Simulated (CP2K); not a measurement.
# SiH3TeF (SMILES F[SiH2][TeH]): GFN1-xTB

What is the energy change on altering one bond length of SiH3TeF at GFN1-xTB? 

The calculation is run with CP2K 2026.2.

2 further runs of the same task are left out: 2 that didn't finish.

## (1) Starting point

SiH3TeF has 6 atoms, charge 0, and is taken as a singlet. SMILES: `F[SiH2][TeH]`. Geometry: a GFN2-xTB relaxation, a rough one for these elements and not checked as a minimum. This is one conformer, not always the lowest.

Bond lengths: F1–Si2 1.614 Å, Si2–Te3 2.473 Å, Si2–H4 1.448 Å, Si2–H5 1.450 Å, Te3–H6 1.643 Å. Angles: F1–Si2–Te3 111.2°, F1–Si2–H4 104.6°, F1–Si2–H5 102.5°, Te3–Si2–H4 108.7°, Te3–Si2–H5 115.3°, Si2–Te3–H6 91.2°, H4–Si2–H5 113.9°.

## (2) Energy and gradient at GFN1-xTB

The input, molecule.pdb:

```
HETATM    1 F    MOL A   1      -1.737   0.087   0.214  1.00  0.00           F
HETATM    2 Si   MOL A   1      -0.318  -0.103  -0.531  1.00  0.00          SI
HETATM    3 Te   MOL A   1       1.469  -0.671   1.082  1.00  0.00          TE
HETATM    4 H    MOL A   1      -0.520  -1.230  -1.417  1.00  0.00           H
HETATM    5 H    MOL A   1      -0.153   1.163  -1.219  1.00  0.00           H
HETATM    6 H    MOL A   1       1.258   0.754   1.872  1.00  0.00           H
END
```

The input, gas.inp:

```
&GLOBAL
   PROJECT gas
   RUN_TYPE ENERGY_FORCE
   PRINT_LEVEL MEDIUM
&END GLOBAL
&FORCE_EVAL
   METHOD Quickstep
   &DFT
      CHARGE 0
      MULTIPLICITY 1
      &QS
         METHOD XTB
         EPS_DEFAULT 1.0E-10
         &XTB
            GFN_TYPE 1
            CHECK_ATOMIC_CHARGES F
         &END XTB
      &END QS
      &POISSON
         PERIODIC NONE
         POISSON_SOLVER ANALYTIC
      &END POISSON
      &SCF
         SCF_GUESS ATOMIC
         EPS_SCF 1.0E-07
         MAX_SCF 100
         ADDED_MOS 8
         &DIAGONALIZATION
            ALGORITHM STANDARD
         &END DIAGONALIZATION
         &MIXING
            METHOD BROYDEN_MIXING
            ALPHA 0.3
            NBUFFER 8
         &END MIXING
      &END SCF
      &PRINT
         &MOMENTS
            PERIODIC F
            REFERENCE COM
            MAX_MOMENT 1
         &END MOMENTS
         &MO ON
            ENERGIES T
            OCCUPATION_NUMBERS T
            NDIGITS 6
            &EACH
               QS_SCF 0
            &END EACH
            ADD_LAST NUMERIC
         &END MO
         &HIRSHFELD OFF
         &END HIRSHFELD
      &END PRINT
   &END DFT
   &SUBSYS
      &CELL
         ABC [angstrom] 15.2 14.4 15.3
         PERIODIC NONE
      &END CELL
      &TOPOLOGY
         COORD_FILE_NAME molecule.pdb
         COORD_FILE_FORMAT PDB
         CONN_FILE_FORMAT OFF
         &CENTER_COORDINATES
         &END CENTER_COORDINATES
      &END TOPOLOGY
   &END SUBSYS
   &PRINT
      &FORCES ON
      &END FORCES
   &END PRINT
&END FORCE_EVAL
```

Started as:

```bash
$ OMP_NUM_THREADS=1 cp2k.psmp -i gas.inp > gas.out 2>&1
```

The program printed:

```text
CP2K| version string:                                       CP2K version 2026.2
[...]
 GLOBAL| Method name                                                        CP2K
[...]
 GLOBAL| Run type                                                   ENERGY_FORCE
[...]
                             - Atoms:                                          6
[...]
                             - Spherical basis functions:                     28
[...]
 Number of electrons:                                                         20
[...]
     1 NoMix/Diag. 0.30E+00    0.0     0.37932828       -12.4670332409 -1.25E+01
[...]
    64 Broy./Diag. 0.30E+00    0.0     0.00000004       -12.5086920534 -6.31E-09
  *** SCF run converged in    64 steps ***
[...]
 TB_DIPOLE| Moment [Debye]          1.79561005       0.04290788      -0.04052486
 TB_DIPOLE| Derivative [a.u.]       0.00000000       0.00000000       0.00000000
[...]
 ENERGY| Total FORCE_EVAL ( QS ) energy [hartree]            -12.508692049651440
 FORCES| Atomic forces [hartree/bohr]
 FORCES|   Atom     x               y               z               |f|
 FORCES|      1  6.56771374E-03 -2.80482784E-04 -4.46379715E-03   7.94600651E-03
 FORCES|      2  2.31607825E-03 -2.09569302E-03  1.44699959E-02   1.48032743E-02
 FORCES|      3 -7.08031894E-03  2.67880055E-03 -7.30188105E-03   1.05178113E-02
 FORCES|      4 -2.82006103E-04  2.34092644E-03 -1.27767243E-03   2.68177382E-03
 FORCES|      5 -1.00134549E-03 -2.35856974E-03 -1.32243800E-03   2.88346776E-03
 FORCES|      6 -5.20121454E-04 -2.84981439E-04 -1.04207282E-04   6.02162690E-04
 FORCES| Sum     6.39679282E-17 -8.67361738E-18  8.55842090E-17
 FORCES| Total atomic force                                       1.07199740E-16
[...]
```

Run time: 1.2 s. Hardware: 1 thread of Intel Xeon at 2.60GHz (Ice Lake), shared host; peak memory 0.19 GiB.

## (3) The distorted shape, same level

The input, molecule.pdb:

```
HETATM    1 F    MOL A   1      -1.901  -1.179   0.902  1.00  0.00           F
HETATM    2 Si   MOL A   1      -0.483  -1.368   0.157  1.00  0.00          SI
HETATM    3 Te   MOL A   1       1.304  -1.937   1.770  1.00  0.00          TE
HETATM    4 H    MOL A   1      -0.684  -2.496  -0.729  1.00  0.00           H
HETATM    5 H    MOL A   1      -0.153   1.163  -1.219  1.00  0.00           H
HETATM    6 H    MOL A   1       1.093  -0.512   2.560  1.00  0.00           H
END
```

The input, gas.inp:

```
&GLOBAL
    PROJECT_NAME gas
    RUN_TYPE ENERGY_FORCE
    PRINT_LEVEL MEDIUM
&END
&FORCE_EVAL
    METHOD QS
    &DFT
        &QS
            METHOD XTB
            EPS_DEFAULT 1.0E-10
            &XTB
                GFN_TYPE 1
                CHECK_ATOMIC_CHARGES F
            &END
        &END
        &POISSON
            PERIODIC NONE
            POISSON_SOLVER ANALYTIC
        &END
        &SCF
            SCF_GUESS ATOMIC
            EPS_SCF 1.0E-07
            MAX_SCF 100
            ADDED_MOS 8
            &DIAGONALIZATION
                ALGORITHM STANDARD
            &END
            &MIXING
                METHOD BROYDEN_MIXING
                ALPHA 0.3
                NBUFFER 8
            &END
        &END
        &PRINT
            &MOMENTS
                PERIODIC F
                REFERENCE COM
                MAX_MOMENT 1
            &END
            &MO ON
                ENERGIES T
                OCCUPATION_NUMBERS T
                NDIGITS 6
                &EACH
                    QS_SCF 0
                &END
                ADD_LAST NUMERIC
            &END
            &HIRSHFELD OFF
            &END
        &END
    &END
    &SUBSYS
        &CELL
            ABC 15.2 15.7 15.8
            PERIODIC NONE
        &END
        &TOPOLOGY
            COORD_FILE_NAME molecule.pdb
            COORD_FILE_FORMAT PDB
            CONN_FILE_FORMAT OFF
            &CENTER_COORDINATES
            &END
        &END
    &END
    &PRINT
        &FORCES ON
        &END
    &END
&END
```

Started as:

```bash
$ OMP_NUM_THREADS=1 cp2k.psmp -i gas.inp > gas.out 2>&1
```

The program printed:

```text
CP2K| version string:                                       CP2K version 2026.2
[...]
 GLOBAL| Method name                                                        CP2K
[...]
 GLOBAL| Run type                                                   ENERGY_FORCE
[...]
                             - Atoms:                                          6
[...]
                             - Spherical basis functions:                     28
[...]
 Number of electrons:                                                         20
[...]
     1 NoMix/Diag. 0.30E+00    0.0     1.59298017       -12.2340552379 -1.22E+01
[...]
    48 Broy./Diag. 0.30E+00    0.0     0.00000010       -12.3690420859  6.51E-09
  *** SCF run converged in    48 steps ***
[...]
 TB_DIPOLE| Moment [Debye]          1.78617339      -2.02301457       1.28842091
 TB_DIPOLE| Derivative [a.u.]       0.00000000       0.00000000       0.00000000
[...]
 ENERGY| Total FORCE_EVAL ( QS ) energy [hartree]            -12.369042083183905
 FORCES| Atomic forces [hartree/bohr]
 FORCES|   Atom     x               y               z               |f|
 FORCES|      1  8.23439466E-03  4.57619914E-04 -6.79679666E-03   1.06869601E-02
 FORCES|      2  4.30173698E-03  3.14690082E-02 -6.81419208E-04   3.17689747E-02
 FORCES|      3 -5.84484398E-03  7.27234055E-03 -7.64907543E-03   1.20647210E-02
 FORCES|      4 -2.09707186E-03  2.94281085E-03 -5.62865287E-03   6.68876515E-03
 FORCES|      5 -4.47050522E-03 -4.05192215E-02  2.03793354E-02   4.55753227E-02
 FORCES|      6 -1.23710580E-04 -1.62255811E-03  3.76608755E-04   1.67027940E-03
 FORCES| Sum    -1.20563282E-16 -9.10729825E-17  3.95733793E-17
 FORCES| Total atomic force                                       1.56191694E-16
[...]
```

It took 1.1 s on 1 thread of Intel Xeon at 2.60GHz (Ice Lake), shared host; peak memory 0.19 GiB.

## (4) What came out

Level: GFN1-xTB.

| quantity | value |
| --- | --- |
| first shape: total energy | -12.50869 Eh |
| first shape: dipole moment (from atomic charges alone) | 1.80 D |
| first shape: HOMO energy | -10.32 eV |
| first shape: LUMO energy | -5.28 eV |
| first shape: HOMO–LUMO gap | 5.04 eV |
| first shape: dispersion energy | -4.60 kJ/mol |
| first shape: largest force on an atom | 0.761 eV/Å |
| distorted shape: total energy | -12.36904 Eh |
| distorted shape: dipole moment (from atomic charges alone) | 2.99 D |
| distorted shape: HOMO energy | -10.06 eV |
| distorted shape: LUMO energy | -8.01 eV |
| distorted shape: HOMO–LUMO gap | 2.05 eV |
| distorted shape: dispersion energy | -5.15 kJ/mol |
| distorted shape: largest force on an atom | 2.344 eV/Å |
| energy change with the Si2–H5 bond stretched from 1.450 to 2.900 Å | 3.800 eV |

In words: One bond (distorted shape) is far stretched, which a spin-restricted single reference describes badly. With the Si2–H5 bond stretched from 1.450 to 2.900 Å the energy rises by 3.80 eV (88 kcal/mol). The first shape isn't relaxed at this level, so the change isn't measured from a minimum. A restricted reference can't describe the breaking bond well at this length. The largest force (first shape) is 0.76 eV/Å: the shape isn't a stationary point for this species at this level. The dipole (first shape) comes from point charges on the atoms alone, without atomic dipoles, so it is partial. The dipole (distorted shape) comes from point charges on the atoms alone, without atomic dipoles, so it is partial.
